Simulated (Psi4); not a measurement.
**One shape, several levels: triplet SiHI3**

We compute a comparison of 3 runs (UHF/def2-SVP, UPBE/def2-SVP, UMP2/def2-SVP) of triplet SiHI3. 

The calculation is run with Psi4 1.11.

### Step 1. The molecule

The species is SiHI3 (5 atoms), meant as a triplet with charge 0. As SMILES of the parent species, `I[SiH](I)I`. The shape is that of a PBE0-D4/def2-TZVP optimisation. That shape belongs to the parent species and isn't relaxed for this state.

Bond lengths: I1–Si2 2.426 Å, Si2–I3 2.426 Å, Si2–I4 2.426 Å, Si2–H5 1.476 Å. Angles: I1–Si2–I3 110.6°, I1–Si2–I4 110.6°, I3–Si2–I4 110.6°, I1–Si2–H5 108.3°, I3–Si2–H5 108.3°, I4–Si2–H5 108.3°.

### Step 2. The energy at UHF/def2-SVP (core potential) (run 1)

File input.inp:

```
memory 2.2 GB

molecule {
  0 3
  I     -1.426940    -0.066360     1.904060
  Si     0.055860     0.151940    -0.003930
  I      1.948980    -1.350390     0.209480
  I     -1.142650    -0.272080    -2.070450
  H      0.564740     1.536890    -0.039160
  symmetry c1
}

set {
  basis         def2-SVP
  reference     uhf
  puream        true
  e_convergence 1e-09
  d_convergence 1e-08
  scf_type      pk
  maxiter       100
}

result, w = energy('hf', return_wfn=True)
oeprop(w, 'MULLIKEN_CHARGES', 'LOWDIN_CHARGES', 'DIPOLE')
```

Command:

```console
psi4 input.inp input.out -n 1
```

input.out:

```text
[...]
    !!!  WARNING: ECP capability is in beta. Please check occupations closely.  !!!
[...]
  Running in c1 symmetry.
[...]
  Nuclear repulsion =  495.073381240465721
[...]
  Multiplicity = 3
[...]
  Nalpha       = 46
  Nbeta        = 44
[...]
    Number of basis functions: 101
[...]
   @UHF iter   1: -1179.07966771506835   -9.61993e+00   5.27776e-03 DIIS/ADIIS
[...]
   @UHF iter  37: -1179.29861938831209   -2.70575e-11   8.74803e-09 DIIS
[...]
   @S^2 Observed:                2.033119162E+00
[...]
  @UHF Final Energy: -1179.29861938831209
   => Energetics <=
    Nuclear Repulsion Energy =            495.0733812404657215
    One-Electron Energy =               -2942.2262468269118472
    Two-Electron Energy =                1267.8542461981342058
    Total Energy =                      -1179.2986193883120905
  UHF NO Occupations:
  HONO-2 :   44  A 1.9950527
  HONO-1 :   45  A 1.0000000
[...]
 Multipole Moments:
 ------------------------------------------------------------------------------------
     Multipole            Electronic (a.u.)      Nuclear  (a.u.)        Total (a.u.)
 ------------------------------------------------------------------------------------
 L = 1.  Multiply by 2.5417464519 to convert [e a0] to [Debye]
 Dipole X            :         -4.9576902            5.0348252            0.0771350
 Dipole Y            :        -13.4914486           13.7001009            0.2086524
 Dipole Z            :          0.3449133           -0.3502667           -0.0053534
 Magnitude           :                                                    0.2225180
[...]
```

It took 7.2 s on 1 thread of AMD EPYC 7R43 (Zen 3), shared host; peak memory 0.38 GiB.

### Step 3. Energy and gradient at UPBE/def2-SVP (core potential) (run 2)

File hi3si.json:

```json
{
  "schema_name": "qcschema_input",
  "schema_version": 1,
  "molecule": {
    "schema_name": "qcschema_molecule",
    "schema_version": 2,
    "symbols": ["I", "Si", "I", "I", "H"],
    "geometry": [-2.6965258, -0.12540223, 3.59815192, 0.1055601, 0.28712499, -0.00742662, 3.68303842, -2.55186726, 0.39585983, -2.15929556, -0.51415668, -3.91258345, 1.06720393, 2.90430118, -0.07400168],
    "molecular_charge": 0,
    "molecular_multiplicity": 3,
    "fix_symmetry": "c1",
    "fix_com": true,
    "fix_orientation": true
  },
  "driver": "gradient",
  "model": {
    "method": "pbe",
    "basis": "def2-SVP"
  },
  "keywords": {
    "reference": "uks",
    "puream": true,
    "e_convergence": 1e-09,
    "d_convergence": 1e-08,
    "scf_type": "pk",
    "dft_radial_points": 99,
    "dft_spherical_points": 590,
    "maxiter": 100,
    "scf_properties": ["MULLIKEN_CHARGES", "MAYER_INDICES", "WIBERG_LOWDIN_INDICES"]
  }
}
```

Command:

```console
psi4 --qcschema hi3si.json -n 1 --memory 2200MB
```

stdout:

```text
[...]
    !!!  WARNING: ECP capability is in beta. Please check occupations closely.  !!!
[...]
  Running in c1 symmetry.
[...]
  Nuclear repulsion =  495.073381706826240
[...]
  Multiplicity = 3
[...]
  Nalpha       = 46
  Nbeta        = 44
[...]
    Number of basis functions: 101
[...]
   @UKS iter   1: -1182.55817182562055   -7.23313e+00   7.30638e-03 DIIS/ADIIS
[...]
   @UKS iter  17: -1182.88964037733558   -7.50333e-12   3.91896e-09 DIIS
[...]
   @S^2 Observed:                2.001856614E+00
[...]
  @UKS Final Energy: -1182.88964037733558
   => Energetics <=
    Nuclear Repulsion Energy =            495.0733817068262397
    One-Electron Energy =               -2943.5968442462622079
    Two-Electron Energy =                1353.4966797520464752
    DFT Exchange-Correlation Energy =     -87.8628575899461310
    Empirical Dispersion Energy =           0.0000000000000000
    VV10 Nonlocal Energy =                  0.0000000000000000
    Total Energy =                      -1182.8896403773355814
[...]
  -Total Gradient:
     Atom            X                  Y                   Z
    ------   -----------------  -----------------  -----------------
       1        0.029285765127    -0.001156642345    -0.040251566568
       2       -0.004240825194    -0.011591376691     0.000298561169
       3       -0.042205337768     0.026032380486    -0.004376032955
       4        0.023264860203     0.003202654184     0.043929997868
       5       -0.006062531871    -0.016482334130     0.000419369419
[...]
```

The result, in JSON:

```text
{
 "driver": "gradient",
 "model": {
  "method": "pbe",
  "basis": "def2-SVP"
 },
 "success": true,
 "return_result": [0.029285765126654026, -0.0011566423452635775, -0.040251566567527326, -0.004240825193723511, -0.011591376690915298, 0.00029856116907997715, -0.042205337768274495, 0.02603238048586766, -0.004376032955139922, 0.023264860202828794, 0.003202654183867854, 0.04392999786804529, -0.00606253187139838, -0.016482334130069387, 0.00041936941918823073],
 "properties": {
  "calcinfo_nbasis": 101,
  "calcinfo_nmo": 101,
  "calcinfo_nalpha": 46,
  "calcinfo_nbeta": 44,
  "calcinfo_natom": 5,
  "nuclear_repulsion_energy": 495.07338170682624,
  "return_energy": -1182.8896403773356,
  "return_gradient": [0.029285765126654026, -0.0011566423452635775, -0.040251566567527326, -0.004240825193723511, -0.011591376690915298, 0.00029856116907997715, -0.042205337768274495, 0.02603238048586766, -0.004376032955139922, 0.023264860202828794, 0.003202654183867854, 0.04392999786804529, -0.00606253187139838, -0.016482334130069387, 0.00041936941918823073],
  "scf_one_electron_energy": -2943.596844246262,
  "scf_two_electron_energy": 1353.4966797520465,
  "scf_xc_energy": -87.86285758994613,
  "scf_dipole_moment": [0.018315956994857885, 0.049430625816711427, -0.001154455202976079],
  "scf_total_energy": -1182.8896403773356,
  "scf_total_gradient": [0.029285765126654026, -0.0011566423452635775, -0.040251566567527326, -0.004240825193723511, -0.011591376690915298, 0.00029856116907997715, -0.042205337768274495, 0.02603238048586766, -0.004376032955139922, 0.023264860202828794, 0.003202654183867854, 0.04392999786804529, -0.00606253187139838, -0.016482334130069387, 0.00041936941918823073],
  "scf_iterations": 17
 }
}
```

Wall time 45 s (1 thread of AMD EPYC 7R43 (Zen 3), shared host); peak memory 0.96 GiB.

### Step 4. The energy at UMP2/def2-SVP (core potential) (run 3)

File calc.dat:

```
memory 2.2 GB

molecule molecule1 {
  0 3
  I     -1.426940    -0.066360     1.904060
  Si     0.055860     0.151940    -0.003930
  I      1.948980    -1.350390     0.209480
  I     -1.142650    -0.272080    -2.070450
  H      0.564740     1.536890    -0.039160
  units angstrom
  symmetry c1
  no_reorient
  no_com
}

set basis def2-SVP
set reference uhf
set puream true
set e_convergence 1e-09
set d_convergence 1e-08
set scf_type pk
set num_frozen_docc 17
set mp2_type conv
set maxiter 100

energy_value, wavefunction = energy("mp2", return_wfn=True)
```

Command:

```console
psi4 calc.dat calc.out -n 1
```

calc.out:

```text
[...]
  Running in c1 symmetry.
[...]
  Nuclear repulsion =  495.073381240465721
[...]
  Multiplicity = 3
[...]
  Nalpha       = 46
  Nbeta        = 44
[...]
    Number of basis functions: 101
[...]
   @UHF iter   1: -1179.06825366143835   -9.67651e+00   5.35407e-03 ADIIS/DIIS
[...]
   @UHF iter  30: -1179.29861938833187   -9.09495e-13   5.41568e-09 DIIS
[...]
   @S^2 Observed:                2.033119125E+00
[...]
  @UHF Final Energy: -1179.29861938833187
   => Energetics <=
    Nuclear Repulsion Energy =            495.0733812404657215
    One-Electron Energy =               -2942.2262459427065551
    Two-Electron Energy =                1267.8542453139091322
    Total Energy =                      -1179.2986193883318720
  UHF NO Occupations:
  HONO-2 :   44  A 1.9950527
  HONO-1 :   45  A 1.0000000
[...]
 Multipole Moments:
 ------------------------------------------------------------------------------------
     Multipole            Electronic (a.u.)      Nuclear  (a.u.)        Total (a.u.)
 ------------------------------------------------------------------------------------
 L = 1.  Multiply by 2.5417464519 to convert [e a0] to [Debye]
 Dipole X            :         26.8516614          -26.7745279            0.0771334
 Dipole Y            :         73.0702564          -72.8616033            0.2086531
 Dipole Z            :         -1.8630782            1.8577331           -0.0053451
 Magnitude           :                                                    0.2225179
[...]
	SCS-MP2 Total Energy (a.u.)        : -1179.73260250936323
	SOS-MP2 Total Energy (a.u.)        : -1179.68511631288266
	SCSN-MP2 Total Energy (a.u.)       : -1179.54934650574864
[...]
	SOS-PI-MP2 Total Energy (a.u.)     : -1179.74953246697442
[...]
	MP2 Total Energy (a.u.)            : -1179.76315874823217
[...]
```

Run time: 14 s. Hardware: 1 thread of AMD EPYC 7R43 (Zen 3), shared host; peak memory 0.64 GiB.

### Step 5. The series

```csv
run,level,task,integration grid,energy (Eh),dipole moment (D),HOMO energy (eV),LUMO energy (eV),wall time
1,UHF/def2-SVP (core potential),energy,–,-1179.298619,0.57,-5.20,-4.38,7.2 s
2,UPBE/def2-SVP (core potential),gradient,99 radial × 590 angular,-1182.889640,0.13,-2.68,–,45 s
3,UMP2/def2-SVP (core potential),energy,–,-1179.763159,–,-5.20,-4.38,14 s
```

### Step 6. Outcome

| quantity | value |
| --- | --- |
| run 3: total energy | -1179.76316 Eh |
| run 3: HOMO energy (Hartree–Fock orbitals) (highest over α and β) | -5.20 eV |
| run 3: LUMO energy (Hartree–Fock orbitals) (lowest over α and β) | -4.38 eV |
| run 3: correlation energy (17 core orbitals frozen) | -464.5 mEh |
| run 3: ⟨S²⟩ of the reference determinant | 2.033 |

All runs together took 67 s, the longest 45 s.
